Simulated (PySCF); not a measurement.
# GeH2F (SMILES [F][GeH2]) at 5 levels

Aim: a comparison of 5 runs (U-r2SCAN/STO-3G, UB3LYP/STO-3G, UPBE/STO-3G, USVWN5/STO-3G, UMP2/STO-3G) of GeH2F. The job is set up through a Python script.

The results are computed with PySCF 2.14.0.

8 further runs of the same task are left out: 2 that didn't finish, 6 set aside as unsound or not needed.

### Step 1. The structure to begin with

GeH2F has 4 atoms, charge 0, and is taken as a doublet. As SMILES, `[F][GeH2]`. The F1–Ge2 distance was set to 2.618 Å, away from the relaxed value. At this shape a bond of the SMILES string is far longer than usual.

Bond lengths: Ge2–H3 1.549 Å, Ge2–H4 1.549 Å. Angles: H3–Ge2–H4 113.3°. A long bond or contact: F1–Ge2 2.618 Å.

### Step 2. The energy at U-r2SCAN/STO-3G (run 1)

start.xyz reads:

```xyz
4

F      0.054450    -0.766500     2.291551
Ge     0.305700    -0.223200    -0.257100
H     -1.078800    -0.527800    -0.882000
H      0.690400     1.276000    -0.323100
```

input.py reads:

```python
from pyscf import gto, dft

mol = gto.M(
    atom='start.xyz',
    spin=1,
    max_memory=1860,
    basis='sto-3g',
    verbose=3,
)

ks = dft.UKS(mol, xc='r2scan')
ks.conv_tol = 1e-10
ks.grids.level = 5
ks.kernel()
if not ks.converged:
    ks = ks.newton().run(ks.mo_coeff, ks.mo_occ)

energy = ks.e_tot
print(f'total energy: {energy:.8f} hartree')
```

On the command line:

```sh
$ OMP_NUM_THREADS=1 python input.py
```

The log of the run:

```text
WARN: HOMO -0.435102247213899 >= LUMO -0.435102247213903

WARN: HOMO 0.0474831628190628 >= LUMO 0.0481457439625152

converged SCF energy = -2152.49074024729  <S^2> = 0.8545586  2S+1 = 2.1019597
total energy: -2152.49074025 hartree
```

Run time: 21 s. Hardware: 1 thread of AMD EPYC 7R43 (Zen 3), shared host; peak memory 0.22 GiB.

### Step 3. A single-point energy at UB3LYP/STO-3G (run 2)

job.py reads:

```python
from pyscf import gto, dft

system = gto.M(
    atom=[
    ('F', (0.054450, -0.766500, 2.291551)),
    ('Ge', (0.305700, -0.223200, -0.257100)),
    ('H', (-1.078800, -0.527800, -0.882000)),
    ('H', (0.690400, 1.276000, -0.323100)),
],
    verbose=3,
    basis='sto-3g',
    max_memory=1860,
    spin=1,
    charge=0,
)

mf = dft.UKS(system, xc='b3lyp')
mf.conv_tol = 1e-10
mf.grids.level = 5
mf.kernel()
if not mf.converged:
    mf = mf.newton().run(mf.mo_coeff, mf.mo_occ)

energy = mf.e_tot
print('E(%s) = %.9f' % ('B3LYP', energy))
```

On the command line:

```sh
$ OMP_NUM_THREADS=1 python job.py
```

The log of the run:

```text
converged SCF energy = -2152.42501702271  <S^2> = 0.93380947  2S+1 = 2.1760602
E(B3LYP) = -2152.425017023
```

It took 16 s on 1 thread of AMD EPYC 7R43 (Zen 3), shared host; peak memory 0.23 GiB.

Runs 3 to 4 aren't shown in full; the table further down has their settings and results.

### Step 4. The energy at UMP2/STO-3G (run 5)

run.py reads:

```python
from pyscf import gto, scf, mp

mol = gto.M(
    atom=[
    ('F', (0.054450, -0.766500, 2.291551)),
    ('Ge', (0.305700, -0.223200, -0.257100)),
    ('H', (-1.078800, -0.527800, -0.882000)),
    ('H', (0.690400, 1.276000, -0.323100)),
],
    max_memory=1860,
    charge=0,
    basis='sto-3g',
    verbose=4,
    spin=1,
)

myscf = scf.UHF(mol)
myscf.conv_tol = 1e-10
myscf.kernel()
if not myscf.converged:
    myscf = myscf.newton().run(myscf.mo_coeff, myscf.mo_occ)

pt = mp.MP2(myscf, frozen=10).run()
energy = pt.e_tot
print(f'total energy: {energy:.8f} hartree')
```

On the command line:

```sh
$ OMP_NUM_THREADS=1 python run.py
```

The log of the run:

```text
PySCF version 2.14.0

[... 124 lines left out ...]
converged SCF energy = -2150.71285541685  <S^2> = 0.82628457  2S+1 = 2.0748827
[... 1 line left out ...]
******** <class 'pyscf.mp.ump2.UMP2'> ********
nocc = (np.int64(12), np.int64(11)), nmo = (15, 15)
frozen orbitals 10
E(UMP2) = -2150.80111646598  E_corr = -0.0882610491214701
E(SCS-UMP2) = -2150.81763606887  E_corr = -0.104780652014225
E_corr(same-spin) = -0.0013068541517759
E_corr(oppo-spin) = -0.0869541949696942
total energy: -2150.80111647 hartree
```

Run time: 1.6 s. Hardware: 1 thread of AMD EPYC 7R43 (Zen 3), shared host; peak memory 0.11 GiB.

### Step 5. Overview of the runs

```tsv
run	level	integration grid	frozen core orbitals	energy (Eh)	dipole moment (D) of the reference	HOMO energy (eV)	LUMO energy (eV)	wall time
1	U-r2SCAN/STO-3G	5	–	-2152.490740	1.36	-2.34	-1.25	21 s
2	UB3LYP/STO-3G	5	–	-2152.425017	1.32	-3.38	-0.47	16 s
3	UPBE/STO-3G	5	–	-2151.970125	1.16	-1.92	-1.52	19 s
4	USVWN5/STO-3G	5	–	-2148.396527	1.26	-1.78	-1.61	9.3 s
5	UMP2/STO-3G	–	10	-2150.801116	2.35	-5.82	3.56	1.6 s
```

### Step 6. Outcome

```
                                                         quantity           value
                                              run 5: total energy  -2150.80112 Eh
                      run 5: dipole moment (Hartree–Fock density)          2.35 D
run 5: HOMO energy (Hartree–Fock orbitals) (highest over α and β)        -5.82 eV
 run 5: LUMO energy (Hartree–Fock orbitals) (lowest over α and β)         3.56 eV
              run 5: correlation energy (10 core orbitals frozen)       -88.3 mEh
                         run 5: ⟨S²⟩ of the reference determinant           0.826
```

In words: Over runs 1, 2, 3, 4 the dipole moment (its size) runs from 1.16 D (UPBE/STO-3G) to 1.36 D (U-r2SCAN/STO-3G). Totals of different functionals can't be ranked against each other. In runs 1, 2, 3, 4, 5 the basis is minimal, so the values are rough. Spin contamination of the reference: run 2 ⟨S²⟩ = 0.93, run 1 ⟨S²⟩ = 0.85. All runs together took 66 s, the longest 21 s.
